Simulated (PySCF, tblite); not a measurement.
# C8H16N2: Lewis adducts, part 2 of 3

tblite 0.8.0 and PySCF 2.14.0. Atoms count from 0.

### Step 6. Relaxing the molecule with GFN2-xTB

This step treats C8H17N2−, `CC(C)CN1CC[C@@H](C)[N-]1`.

The job: settings as JSON, then the geometry in Å.

```
{"job": {"kind": "relax", "xc": "GFN2-xTB", "basis": "xTB"}, "charge": -1, "multiplicity": 1}
C     -3.595000     0.157000     1.648300
C     -2.431900     0.096200     0.745300
N     -1.200100     0.119000     1.212000
N     -0.333700    -0.048700     0.159200
C      0.947700     0.562400     0.381600
C      2.032700    -0.014700    -0.534900
C      2.225400    -1.501200    -0.304700
C      3.356300     0.761100    -0.312300
C     -1.012800     0.151100    -1.088500
C     -2.478300    -0.158100    -0.715900
H     -3.309000     0.326400     2.686600
H     -4.208000    -0.776200     1.606900
H     -4.294900     0.983000     1.362700
H      1.229000     0.422500     1.419400
H      0.870900     1.681200     0.199100
H      1.728800     0.139800    -1.556800
H      2.960300    -1.927300    -0.991700
H      1.270200    -2.057200    -0.416700
H      2.584100    -1.694600     0.738500
H      3.232000     1.830700    -0.510300
H      4.130600     0.387000    -0.975200
H      3.698300     0.649700     0.720000
H     -0.902800     1.235700    -1.376500
H     -0.629100    -0.489900    -1.893200
H     -3.207500     0.472700    -1.245800
H     -2.744800    -1.216900    -0.908200
H     -2.430900     1.197600     0.759200
```

Output:

```text
step      E/eV     max force
  0    -861.28329    9.215
  1    -862.83804    3.340
  2    -863.32587    2.398
  3    -863.67218    1.861
  4    -863.80496    1.316
  5    -863.91267    0.881
  6    -863.97875    0.765
  7    -864.03243    0.568
  8    -864.06545    0.457
  9    -864.09671    0.587
 10    -864.12602    0.597
 11    -864.14993    0.444
 12    -864.17076    0.369
 13    -864.18619    0.354
 14    -864.19839    0.239
 15    -864.20674    0.178
 16    -864.21042    0.142
 17    -864.21378    0.160
 18    -864.21672    0.159
 19    -864.22031    0.155
 20    -864.22362    0.134
 21    -864.22675    0.121
 22    -864.22992    0.126
 23    -864.23347    0.147
 24    -864.23707    0.146
 25    -864.24049    0.136
 26    -864.24385    0.145
 27    -864.24729    0.155
 28    -864.25065    0.164
 29    -864.25398    0.137
 30    -864.25762    0.152
 31    -864.26138    0.148
 32    -864.26471    0.113
 33    -864.26747    0.105
 34    -864.27000    0.117
 35    -864.27254    0.110
 36    -864.27504    0.094
 37    -864.27724    0.097
 38    -864.27919    0.103
 39    -864.28102    0.102
 40    -864.28268    0.088
 41    -864.28416    0.078
 42    -864.28555    0.064
 43    -864.28688    0.075
 44    -864.28790    0.084
 45    -864.28894    0.077
 46    -864.28977    0.084
 47    -864.29082    0.092
 48    -864.29183    0.094
 49    -864.29322    0.085
 50    -864.29434    0.067
 51    -864.29527    0.071
 52    -864.29605    0.068
 53    -864.29683    0.066
 54    -864.29761    0.066
 55    -864.29851    0.062
 56    -864.29961    0.072
 57    -864.30086    0.081
 58    -864.30187    0.066
 59    -864.30248    0.049
 60    -864.30305    0.049
 61    -864.30370    0.046
 62    -864.30445    0.052
 63    -864.30514    0.048
 64    -864.30586    0.053
 65    -864.30659    0.058
 66    -864.30743    0.052
 67    -864.30841    0.058
 68    -864.30944    0.063
 69    -864.31056    0.070
 70    -864.31174    0.075
 71    -864.31313    0.071
 72    -864.31446    0.075
 73    -864.31578    0.067
 74    -864.31711    0.071
 75    -864.31844    0.072
 76    -864.31948    0.068
 77    -864.32055    0.075
 78    -864.32172    0.080
 79    -864.32354    0.076
 80    -864.32553    0.088
 81    -864.32825    0.108
 82    -864.33082    0.118
 83    -864.33309    0.115
 84    -864.33489    0.100
 85    -864.33688    0.100
 86    -864.33891    0.099
 87    -864.34116    0.070
 88    -864.34266    0.085
 89    -864.34397    0.077
 90    -864.34480    0.066
 91    -864.34545    0.047
 92    -864.34609    0.043
 93    -864.34650    0.044
 94    -864.34709    0.052
 95    -864.34771    0.062
 96    -864.34846    0.072
 97    -864.34940    0.122
 98    -864.35056    0.092
 99    -864.35201    0.066
100    -864.35314    0.063
101    -864.35401    0.064
102    -864.35479    0.063
103    -864.35578    0.067
104    -864.35675    0.056
105    -864.35772    0.068
106    -864.35859    0.066
107    -864.35935    0.064
108    -864.36009    0.056
109    -864.36102    0.066
110    -864.36185    0.062
111    -864.36295    0.062
112    -864.36404    0.067
113    -864.36521    0.071
114    -864.36627    0.079
115    -864.36741    0.082
116    -864.36870    0.075
117    -864.37009    0.110
118    -864.37107    0.100
119    -864.37205    0.060
120    -864.37303    0.057
121    -864.37364    0.053
122    -864.37440    0.050
123    -864.37486    0.039
124    -864.37521    0.040
125    -864.37552    0.029
126    -864.37592    0.040
127    -864.37634    0.036
128    -864.37675    0.034
129    -864.37708    0.030
130    -864.37734    0.028
131    -864.37754    0.026
132    -864.37770    0.023
133    -864.37780    0.019
134    -864.37785    0.014
135    -864.37790    0.014
136    -864.37795    0.014
137    -864.37801    0.016
138    -864.37807    0.016
139    -864.37813    0.017
140    -864.37819    0.015
141    -864.37825    0.020
142    -864.37832    0.019
143    -864.37840    0.022
144    -864.37848    0.023
145    -864.37857    0.021
146    -864.37865    0.019
147    -864.37872    0.018
148    -864.37878    0.020
149    -864.37884    0.020
150    -864.37890    0.016
151    -864.37895    0.015
152    -864.37900    0.016
153    -864.37905    0.016
154    -864.37912    0.020
155    -864.37919    0.016
156    -864.37926    0.017
157    -864.37935    0.020
158    -864.37945    0.024
159    -864.37957    0.024
160    -864.37968    0.020
161    -864.37978    0.020
162    -864.37986    0.020
163    -864.37994    0.017
164    -864.38000    0.017
165    -864.38004    0.015
166    -864.38008    0.014
167    -864.38011    0.012
168    -864.38013    0.009
```

Along the way: (not every step is listed)

| step | energy from step 0 (eV) | largest force (eV/Å) |
| --- | --- | --- |
| 0 | 0.0000 | 9.2152 |
| 1 | -1.5548 | 3.3402 |
| 2 | -2.0426 | 2.3979 |
| 3 | -2.3889 | 1.8612 |
| 4 | -2.5217 | 1.3159 |
| 5 | -2.6294 | 0.8814 |
| 6 | -2.6955 | 0.7645 |
| 7 | -2.7491 | 0.5684 |
| 8 | -2.7822 | 0.4571 |
| 23 | -2.9502 | 0.1475 |
| 38 | -2.9959 | 0.1034 |
| 53 | -3.0135 | 0.0661 |
| 68 | -3.0262 | 0.0626 |
| 83 | -3.0498 | 0.1148 |
| 98 | -3.0673 | 0.0923 |
| 113 | -3.0819 | 0.0714 |
| 128 | -3.0935 | 0.0342 |
| 143 | -3.0951 | 0.0217 |
| 158 | -3.0962 | 0.0241 |
| 163 | -3.0967 | 0.0173 |
| 164 | -3.0967 | 0.0166 |
| 165 | -3.0968 | 0.0152 |
| 166 | -3.0968 | 0.0136 |
| 167 | -3.0968 | 0.0119 |
| 168 | -3.0968 | 0.0087 |

Close pairs (by a distance rule), those that changed most:

| bond | before (Å) | after (Å) | change (Å) |
| --- | --- | --- | --- |
| C1–N2 | 1.317 | 1.411 | +0.094 |
| C1–C9 | 1.484 | 1.576 | +0.092 |
| C0–C1 | 1.474 | 1.534 | +0.060 |
| C1–H26 | 1.101 | 1.160 | +0.059 |
| N2–N3 | 1.374 | 1.418 | +0.044 |
| N3–C4 | 1.437 | 1.480 | +0.043 |
| N3–C8 | 1.435 | 1.473 | +0.038 |
| C6–H18 | 1.120 | 1.088 | -0.032 |

The next job starts from the end point, and lists it.

### Step 7. Harmonic vibrations with GFN2-xTB

The job: settings as JSON, then the geometry in Å.

```
{"job": {"kind": "ir", "xc": "GFN2-xTB", "basis": "xTB"}, "charge": -1, "multiplicity": 1}
C     -3.529839     0.066081     1.562819
C     -2.169336     0.351487     0.914616
N     -1.261682    -0.709269     1.121768
N     -0.341143    -0.662939     0.044382
C      0.727330     0.343170     0.235592
C      1.987138    -0.037227    -0.553712
C      2.460171    -1.420966    -0.121541
C      3.089596     1.004905    -0.368006
C     -1.147508    -0.347141    -1.147104
C     -2.287982     0.552562    -0.644201
H     -3.399056    -0.056102     2.636119
H     -3.938010    -0.859599     1.161094
H     -4.234073     0.882582     1.379581
H      0.952915     0.342966     1.305365
H      0.421623     1.367536    -0.047531
H      1.724661    -0.080095    -1.618205
H      3.204272    -1.823896    -0.810056
H      1.589932    -2.071141    -0.088748
H      2.893005    -1.376831     0.876159
H      2.751172     1.988126    -0.692745
H      3.978590     0.739395    -0.942206
H      3.366414     1.071706     0.683160
H     -0.549746     0.118626    -1.940451
H     -1.549319    -1.294239    -1.525664
H     -2.144229     1.597030    -0.940641
H     -3.262078     0.220201    -1.010664
H     -1.845119     1.381457     1.338723
```

Output:

```text
mode    cm-1     km/mol
  1      48.9      2.42
  2      65.9      2.87
  3      78.9      6.62
  4     112.6      1.25
  5     180.3      6.52
  6     202.3      0.90
  7     205.6      0.48
  8     226.0      0.52
  9     269.5      4.99
 10     307.7      5.08
 11     377.8      3.35
 12     396.3      0.54
 13     412.5      0.86
 14     460.0      3.96
 15     500.4     14.65
 16     648.9      3.66
 17     705.5      3.62
 18     779.6     20.03
 19     787.7     13.78
 20     855.2      5.36
 21     872.1     31.70
 22     885.0     30.44
 23     907.1     11.01
 24     940.0      1.62
 25     954.4      7.29
 26     966.0      3.81
 27     975.5      9.80
 28     990.1      6.42
 29    1004.1      1.49
 30    1012.0     17.64
 31    1073.4     32.40
 32    1096.0     84.56
 33    1122.4     21.80
 34    1133.2      6.57
 35    1151.0     13.61
 36    1165.8     15.92
 37    1181.0      1.54
 38    1196.4      3.91
 39    1230.3      9.10
 40    1238.6      1.73
 41    1260.1     69.94
 42    1277.2     53.51
 43    1287.8     11.46
 44    1316.9     90.05
 45    1328.4      4.59
 46    1336.4      2.57
 47    1370.3      0.62
 48    1385.6      5.37
 49    1403.0      0.44
 50    1471.8     14.26
 51    1480.4      1.19
 52    1489.9      2.25
 53    1496.0      2.20
 54    1499.5      6.56
 55    1504.6      2.69
 56    1509.3      0.10
 57    1514.9      0.91
 58    1515.7      2.26
 59    2043.3    601.41
 60    2760.3    136.26
 61    2863.6     95.37
 62    2897.0    139.02
 63    2903.4     80.07
 64    2907.4    137.28
 65    2929.1    117.55
 66    2942.3    176.83
 67    2960.7     47.61
 68    2975.9     14.22
 69    2982.9    208.40
 70    3005.0     53.31
 71    3005.8     89.52
 72    3014.4     34.17
 73    3015.9     53.52
 74    3020.2    105.49
 75    3045.7      5.73
ZPE 618.686  H(298)-E 651.984  G(298)-E 523.284 kJ/mol  S 431.66 J/(mol K)
```

The strongest bands and the atoms that carry them (share of the mass-weighted mode):

| cm⁻¹ | km/mol | atoms |
| --- | --- | --- |
| 2043 | 601.4 | H26 94 % |
| 2760 | 136.3 | H14 93 % |
| 2897 | 139.0 | H24 67 % |
| 2907 | 137.3 | H23 60 %, H15 18 %, H22 11 % |
| 2929 | 117.5 | H12 86 % |
| 2942 | 176.8 | H25 78 % |
| 2983 | 208.4 | H16 65 %, H20 26 % |
| 3020 | 105.5 | H18 79 %, H21 12 % |

### Step 8. Optimising the geometry at PBE0-D3(BJ)/ma-def2-SVP

This step treats C8H17N2−, `CC(C)CN1CC[C@@H](C)[N-]1`.

The job, as its differences from that of step 7:

```diff
@@ -1,2 +1,2 @@
-{"job": {"kind": "ir", "xc": "GFN2-xTB", "basis": "xTB"}, "charge": -1, "multiplicity": 1}
+{"job": {"xc": "PBE0", "basis": "ma-def2-SVP", "d3": "d3bj", "grid": 1, "kind": "geom"}, "charge": -1, "multiplicity": 1}
 C     -3.529839     0.066081     1.562819
```

Output:

```text
step   0  E = -423.74268045  max force = 0.015112
step   1  E = -423.74599954  max force = 0.007147
step   2  E = -423.74620364  max force = 0.003419
step   3  E = -423.74623577  max force = 0.000985
step   4  E = -423.74624271  max force = 0.000350
optimisation converged
```

It took 3.3 min on 1 thread of Arm Neoverse V2, shared host; peak memory 1.6 GiB.

The steps of the relaxation:

| step | energy from step 0 (eV) | largest force component (eV/Å) |
| --- | --- | --- |
| 0 | 0.0000 | 0.7771 |
| 1 | -0.0903 | 0.3675 |
| 2 | -0.0959 | 0.1758 |
| 3 | -0.0967 | 0.0507 |
| 4 | -0.0969 | 0.0180 |

Close pairs (by a distance rule), those that changed most:

| bond | before (Å) | after (Å) | change (Å) |
| --- | --- | --- | --- |
| N3–C4 | 1.480 | 1.454 | -0.026 |
| C1–H26 | 1.160 | 1.140 | -0.020 |
| C1–N2 | 1.411 | 1.430 | +0.019 |
| C1–C9 | 1.576 | 1.558 | -0.018 |
| C6–H18 | 1.088 | 1.104 | +0.016 |
| C0–H11 | 1.089 | 1.104 | +0.015 |
| C7–H21 | 1.089 | 1.104 | +0.015 |
| C0–H10 | 1.088 | 1.102 | +0.014 |

The final coordinates are the input of the step that follows.

| at the end point | value |
| --- | --- |
| point group (found at 0.08 Å tolerance) | C1 |
| rotational constants (GHz, main isotopes) | 2.979, 0.654, 0.644 |

### Step 9. Single point (C8H17N2−): wB97X-D3(BJ)/ma-def2-SVP

Geometry: PBE0-D3(BJ)/ma-def2-SVP.

The job: settings as JSON, then the geometry in Å.

```
{"job": {"kind": "sp", "xc": "wB97X", "basis": "ma-def2-SVP", "d3": "d3bj", "grid": 2}, "charge": -1, "multiplicity": 1}
C     -3.526704     0.252471     1.552038
C     -2.181237     0.409247     0.859940
N     -1.347558    -0.728578     1.095762
N     -0.376700    -0.690283     0.054052
C      0.713211     0.243521     0.285909
C      1.976817    -0.101232    -0.509047
C      2.505486    -1.473682    -0.113040
C      3.039443     0.980145    -0.354109
C     -1.132376    -0.373944    -1.154791
C     -2.283097     0.544396    -0.688740
H     -3.376705     0.121968     2.636434
H     -4.032187    -0.653599     1.174905
H     -4.181445     1.128587     1.392473
H      0.933919     0.183725     1.365682
H      0.446888     1.308407     0.077894
H      1.691394    -0.144538    -1.577714
H      3.316229    -1.813857    -0.780572
H      1.677744    -2.198431    -0.136727
H      2.900939    -1.452869     0.917831
H      2.667478     1.962264    -0.689989
H      3.950200     0.745703    -0.932387
H      3.336939     1.085257     0.703955
H     -0.497645     0.089308    -1.935840
H     -1.535968    -1.313401    -1.570371
H     -2.168422     1.589443    -1.033187
H     -3.258663     0.178893    -1.055583
H     -1.761618     1.400293     1.235231
```

Output:

```text
coarse grid: 21352 points
cycle   1  E = -424.3034850278  dE =  1.429e+00  |g| = 6.074e-01  |ddm| = 6.978e+00
cycle   2  E = -424.2878295092  dE =  1.566e-02  |g| = 7.260e-01  |ddm| = 2.600e+01
cycle   3  E = -424.4143094593  dE = -1.265e-01  |g| = 8.389e-02  |ddm| = 2.195e+01
cycle   4  E = -424.4160690389  dE = -1.760e-03  |g| = 2.701e-02  |ddm| = 6.033e-01
cycle   5  E = -424.4163024608  dE = -2.334e-04  |g| = 7.196e-03  |ddm| = 5.888e-01
cycle   6  E = -424.4163272101  dE = -2.475e-05  |g| = 2.070e-03  |ddm| = 2.849e-01
cycle   7  E = -424.4163311795  dE = -3.969e-06  |g| = 1.118e-03  |ddm| = 1.536e-01
final grid: 202976 points
cycle   8  E = -424.4585635276  dE = -3.135e-05  |g| = 2.942e-03  |ddm| = 1.243e-01
cycle   9  E = -424.4585652112  dE = -1.684e-06  |g| = 2.166e-03  |ddm| = 4.915e-02
cycle  10  E = -424.4585664114  dE = -1.200e-06  |g| = 3.078e-04  |ddm| = 1.061e-02
cycle  11  E = -424.4585664768  dE = -6.540e-08  |g| = 2.255e-04  |ddm| = 1.546e-02
cycle  12  E = -424.4585664982  dE = -2.136e-08  |g| = 5.284e-05  |ddm| = 5.758e-03
cycle  13  E = -424.4585665047  dE = -6.555e-09  |g| = 3.154e-05  |ddm| = 6.099e-03
converged SCF energy = -424.4585665047
```

Wall time 33 s (1 thread of Arm Neoverse V2, shared host); peak memory 1.3 GiB.

[end of part 2 of 3]
